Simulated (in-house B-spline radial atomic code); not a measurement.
# Cn⁷⁸⁺: excited configurations

How much energy does it take to promote electrons of Cn⁷⁸⁺ to other shells? Each configuration is solved by itself and compared with the reference.

Method: Dirac-Hartree-Fock, average of configuration, Fermi nucleus, basis-set limit. Code: in-house B-spline radial atomic code version 1.

## (1) What is computed

| Quantity | Value |
| --- | --- |
| element | copernicium (Z = 112) |
| charge | +78 |
| electrons | 34 |
| configuration | [Ar] 3d10 4s2 4p4 |
| Hamiltonian | Dirac-Coulomb |
| nucleus | Fermi, rms radius 6.072 fm |

The outer shells:

[Ar] 3d10 4s2 4p4
```
[Ar] core
3d [↑↓][↑↓][↑↓][↑↓][↑↓]
4s [↑↓]
4p [↑↓][↑ ][↑ ]
```

The boxes draw the filling by Hund's rule, which heavy ions in jj coupling don't follow; these runs average over all states of the configuration.

The configuration is taken from the isoelectronic series, and need not be the lowest at this charge.

The run's settings:

```ini
Z = 112
electrons = 34.0
configuration = [Ar] 3d10 4s2 4p4
hamiltonian = dirac
method = hf
spin_polarised = False
nucleus = fermi
rms_radius = 6.071585889341805
mass_number = 285
atomic_mass = 285.177227
speed_of_light = 137.035999084
```

From the earlier run of the reference: total energy -41319.244026 hartree. Levels, eight at most:

| orbital | occupation | energy (eV) | <r> (bohr) |
| --- | --- | --- | --- |
| 3s1/2 | 2 | -15906.5 | 0.1052 |
| 3p1/2 | 2 | -15422.2 | 0.09724 |
| 3p3/2 | 4 | -12675.4 | 0.1194 |
| 3d3/2 | 4 | -11958.5 | 0.1017 |
| 3d5/2 | 6 | -11483.5 | 0.1077 |
| 4s1/2 | 2 | -7690.50 | 0.2114 |
| 4p1/2 | 1.33333 | -7465.82 | 0.2055 |
| 4p3/2 | 2.66667 | -6507.11 | 0.2370 |

## (2) [Ne] 3s2 3p5 3d10 4s2 4p4 6p1

The settings differ from step 1 so:

```diff
@@ -2,3 +2,3 @@
 electrons = 34.0
-configuration = [Ar] 3d10 4s2 4p4
+configuration = [Ne] 3s2 3p5 3d10 4s2 4p4 6p1
 hamiltonian = dirac
```

From the run's result record (rounded, not every field):

```text
{
  "status": "converged",
  "iterations": 8,
  "energy [hartree]": {"total": -40921.8322843, "kinetic": 60638.7869336, "nuclear": -106764.336926, "coulomb": 5635.45280042, "exact_exchange": -431.735092218},
  "breit [hartree]": {"gaunt": 81.23926, "retardation": -7.803844, "frequency_dependence": -2.452689},
  "qed [hartree]": {"uehling": -30.89837, "wichmann_kroll": 1.950827},
  "recoil [hartree]": 0.04193373,
  "orbitals [hartree, bohr; first row names the columns]": [
    ["name", "occ", "eps", "<r>"],
    ["1s1/2", 2.0, -7286.1505, 0.0098211],
    ["2s1/2", 2.0, -1655.6979, 0.040179],
    ["2p1/2", 2.0, -1617.5094, 0.031219],
    ["2p3/2", 4.0, -1217.0149, 0.044502],
    ["3s1/2", 2.0, -589.38863, 0.10493],
    ["3p1/2", 1.6667, -572.28034, 0.096842],
    ["3p3/2", 3.3333, -470.82558, 0.11872],
    ["3d3/2", 4.0, -444.7458, 0.10126],
    ["3d5/2", 6.0, -427.16677, 0.10722],
    ["4s1/2", 2.0, -285.5662, 0.21039],
    ["4p1/2", 1.3333, -277.39661, 0.20448],
    ["4p3/2", 2.6667, -241.69508, 0.23576],
    ["6p1/2", 0.33333, -107.76158, 0.53766],
    ["6p3/2", 0.66667, -98.886014, 0.58717]
  ],
  "sum_r [bohr^k]": {"-1": 954.1419, "1": 4.048589, "2": 0.9415683},
  "energy_minus_base [hartree]": 397.411742
}
```

Wall time 0.56 s (1 thread, shared host).

energy_minus_base is the energy less that of the reference run.

## (3) Run with [Ne] 3s2 3p5 3d10 4s2 4p4 7p1

The settings differ from step 2 so:

```diff
@@ -2,3 +2,3 @@
 electrons = 34.0
-configuration = [Ne] 3s2 3p5 3d10 4s2 4p4 6p1
+configuration = [Ne] 3s2 3p5 3d10 4s2 4p4 7p1
 hamiltonian = dirac
```

Results of the run:

```text
{
  "status": "converged",
  "iterations": 8,
  "energy [hartree]": {"total": -40893.0410873, "kinetic": 60603.9852616, "nuclear": -106681.318396, "coulomb": 5615.81929519, "exact_exchange": -431.527248143},
  "breit [hartree]": {"gaunt": 81.18971, "retardation": -7.795882, "frequency_dependence": -2.450335},
  "qed [hartree]": {"uehling": -30.89682, "wichmann_kroll": 1.950694},
  "recoil [hartree]": 0.04191746,
  "orbitals [hartree, bohr; first row names the columns]": [
    ["name", "occ", "eps", "<r>"],
    ["1s1/2", 2.0, -7286.8661, 0.009821],
    ["2s1/2", 2.0, -1656.3477, 0.040178],
    ["2p1/2", 2.0, -1618.1711, 0.031219],
    ["2p3/2", 4.0, -1217.6556, 0.044501],
    ["3s1/2", 2.0, -589.96853, 0.10493],
    ["3p1/2", 1.6667, -572.86508, 0.096836],
    ["3p3/2", 3.3333, -471.39304, 0.11872],
    ["3d3/2", 4.0, -445.32947, 0.10124],
    ["3d5/2", 6.0, -427.74549, 0.10721],
    ["4s1/2", 2.0, -286.06912, 0.21035],
    ["4p1/2", 1.3333, -277.90164, 0.20445],
    ["4p3/2", 2.6667, -242.18135, 0.23571],
    ["7p1/2", 0.33333, -76.636342, 0.7606],
    ["7p3/2", 0.66667, -71.260953, 0.81902]
  ],
  "sum_r [bohr^k]": {"-1": 953.4006, "1": 4.277035, "2": 1.291781},
  "energy_minus_base [hartree]": 426.202939
}
```

Wall time 0.57 s (1 thread, shared host).

## (4) [Ar] 3d9 4s2 4p4 6f1

The settings differ from step 3 so:

```diff
@@ -2,3 +2,3 @@
 electrons = 34.0
-configuration = [Ne] 3s2 3p5 3d10 4s2 4p4 7p1
+configuration = [Ar] 3d9 4s2 4p4 6f1
 hamiltonian = dirac
```

Results of the run:

```text
{
  "status": "converged",
  "iterations": 8,
  "energy [hartree]": {"total": -40981.2351232, "kinetic": 60831.8864345, "nuclear": -107012.342973, "coulomb": 5633.33905071, "exact_exchange": -434.117635577},
  "breit [hartree]": {"gaunt": 81.85143, "retardation": -7.879318, "frequency_dependence": -2.508321},
  "qed [hartree]": {"uehling": -30.95266, "wichmann_kroll": 1.955171},
  "recoil [hartree]": 0.0417811,
  "orbitals [hartree, bohr; first row names the columns]": [
    ["name", "occ", "eps", "<r>"],
    ["1s1/2", 2.0, -7284.7284, 0.0098222],
    ["2s1/2", 2.0, -1655.8068, 0.040186],
    ["2p1/2", 2.0, -1617.4509, 0.031208],
    ["2p3/2", 4.0, -1217.2453, 0.044469],
    ["3s1/2", 2.0, -590.02238, 0.10491],
    ["3p1/2", 2.0, -572.38967, 0.096964],
    ["3p3/2", 4.0, -470.79005, 0.11893],
    ["3d3/2", 3.6, -445.28531, 0.1012],
    ["3d5/2", 5.4, -427.65658, 0.10717],
    ["4s1/2", 2.0, -285.62485, 0.21036],
    ["4p1/2", 1.3333, -277.47958, 0.20431],
    ["4p3/2", 2.6667, -241.7707, 0.23552],
    ["6f5/2", 0.42857, -91.109651, 0.57283],
    ["6f7/2", 0.57143, -90.496221, 0.57757]
  ],
  "sum_r [bohr^k]": {"-1": 956.3573, "1": 4.059526, "2": 0.9535281},
  "energy_minus_base [hartree]": 338.008903
}
```

It took 0.71 s on 1 thread, shared host.

## (5) [Ne] 3s2 3p5 3d10 4s2 4p4 4f1

The settings differ from step 4 so:

```diff
@@ -2,3 +2,3 @@
 electrons = 34.0
-configuration = [Ar] 3d9 4s2 4p4 6f1
+configuration = [Ne] 3s2 3p5 3d10 4s2 4p4 4f1
 hamiltonian = dirac
```

Results of the run:

```text
{
  "status": "converged",
  "iterations": 8,
  "energy [hartree]": {"total": -41029.0859846, "kinetic": 60728.3738734, "nuclear": -107050.161502, "coulomb": 5726.22027339, "exact_exchange": -433.518629024},
  "breit [hartree]": {"gaunt": 81.22092, "retardation": -7.810435, "frequency_dependence": -2.444883},
  "qed [hartree]": {"uehling": -30.88955, "wichmann_kroll": 1.950187},
  "recoil [hartree]": 0.04188668,
  "orbitals [hartree, bohr; first row names the columns]": [
    ["name", "occ", "eps", "<r>"],
    ["1s1/2", 2.0, -7283.4885, 0.009821],
    ["2s1/2", 2.0, -1652.8074, 0.040177],
    ["2p1/2", 2.0, -1614.6641, 0.031217],
    ["2p3/2", 4.0, -1214.0985, 0.044499],
    ["3s1/2", 2.0, -586.49447, 0.10498],
    ["3p1/2", 1.6667, -569.36983, 0.096884],
    ["3p3/2", 3.3333, -468.02364, 0.11882],
    ["3d3/2", 4.0, -441.88494, 0.10134],
    ["3d5/2", 6.0, -424.32474, 0.10732],
    ["4s1/2", 2.0, -283.46573, 0.21092],
    ["4p1/2", 1.3333, -275.26115, 0.20506],
    ["4p3/2", 2.6667, -239.80862, 0.23655],
    ["4f5/2", 0.42857, -210.32753, 0.20348],
    ["4f7/2", 0.57143, -208.22971, 0.20698]
  ],
  "sum_r [bohr^k]": {"-1": 956.6936, "1": 3.688751, "2": 0.625285},
  "energy_minus_base [hartree]": 290.158041
}
```

It took 0.64 s on 1 thread, shared host.

## (6) [Ar] 3d9 4s2 4p4 4d1

The settings differ from step 5 so:

```diff
@@ -2,3 +2,3 @@
 electrons = 34.0
-configuration = [Ne] 3s2 3p5 3d10 4s2 4p4 4f1
+configuration = [Ar] 3d9 4s2 4p4 4d1
 hamiltonian = dirac
```

Results of the run:

```text
{
  "status": "converged",
  "iterations": 8,
  "energy [hartree]": {"total": -41115.6017158, "kinetic": 60971.2308804, "nuclear": -107371.073096, "coulomb": 5720.67251827, "exact_exchange": -436.432018487},
  "breit [hartree]": {"gaunt": 82.07675, "retardation": -7.919794, "frequency_dependence": -2.509481},
  "qed [hartree]": {"uehling": -30.94729, "wichmann_kroll": 1.954841},
  "recoil [hartree]": 0.04174988,
  "orbitals [hartree, bohr; first row names the columns]": [
    ["name", "occ", "eps", "<r>"],
    ["1s1/2", 2.0, -7281.479, 0.0098222],
    ["2s1/2", 2.0, -1652.6865, 0.040191],
    ["2p1/2", 2.0, -1614.282, 0.031212],
    ["2p3/2", 4.0, -1214.1719, 0.044479],
    ["3s1/2", 2.0, -587.44233, 0.10497],
    ["3p1/2", 2.0, -569.75453, 0.097025],
    ["3p3/2", 4.0, -468.30873, 0.11904],
    ["3d3/2", 3.6, -442.69443, 0.10129],
    ["3d5/2", 5.4, -425.10992, 0.10727],
    ["4s1/2", 2.0, -283.83186, 0.21078],
    ["4p1/2", 1.3333, -275.6917, 0.20477],
    ["4p3/2", 2.6667, -240.1696, 0.23612],
    ["4d3/2", 0.4, -228.95092, 0.22256],
    ["4d5/2", 0.6, -222.61823, 0.23029]
  ],
  "sum_r [bohr^k]": {"-1": 959.5601, "1": 3.715911, "2": 0.6384448},
  "energy_minus_base [hartree]": 203.64231
}
```

It took 0.54 s on 1 thread, shared host.

## (7) Energies above the reference

| net move | configuration | energy above the reference (eV) | largest <r> (bohr) |
| --- | --- | --- | --- |
| 3d → 4d | [Ar] 3d9 4s2 4p4 4d1 | 5541.39 | 0.236 |
| 3p → 4f | [Ne] 3s2 3p5 3d10 4s2 4p4 4f1 | 7895.60 | 0.237 |
| 3d → 6f | [Ar] 3d9 4s2 4p4 6f1 | 9197.69 | 0.578 |
| 3p → 6p | [Ne] 3s2 3p5 3d10 4s2 4p4 6p1 | 10814.1 | 0.587 |
| 3p → 7p | [Ne] 3s2 3p5 3d10 4s2 4p4 7p1 | 11597.6 | 0.819 |

Quantum defects of the promoted electron, δ = n − ζ/√(−2ε) with ζ = 79 and ε its orbital energy in hartree:

| promotion | δ |
| --- | --- |
| 3d → 6f | 0.136 |
| 3p → 6p | 0.465 |
| 3p → 7p | 0.464 |

What this shows: The lowest of them is 3d → 4d at 5541.39 eV and the highest 3p → 7p at 11597.6 eV. 4 of them lie more than 2 % above the ionisation threshold that Koopmans' theorem gives (6507.11 eV), where such states can decay by emitting an electron. Of those tabulated, the defect is largest for 6p (0.46) and least for 6f (0.14); at this charge much of the defect is relativistic. Two partly filled shells share a symmetry and can mix in the average, which may lower the energy, for: 3d → 4d; 3p → 4f; 3p → 6p; 3p → 7p. These are averages over configurations, without correlation, not spectroscopic levels.
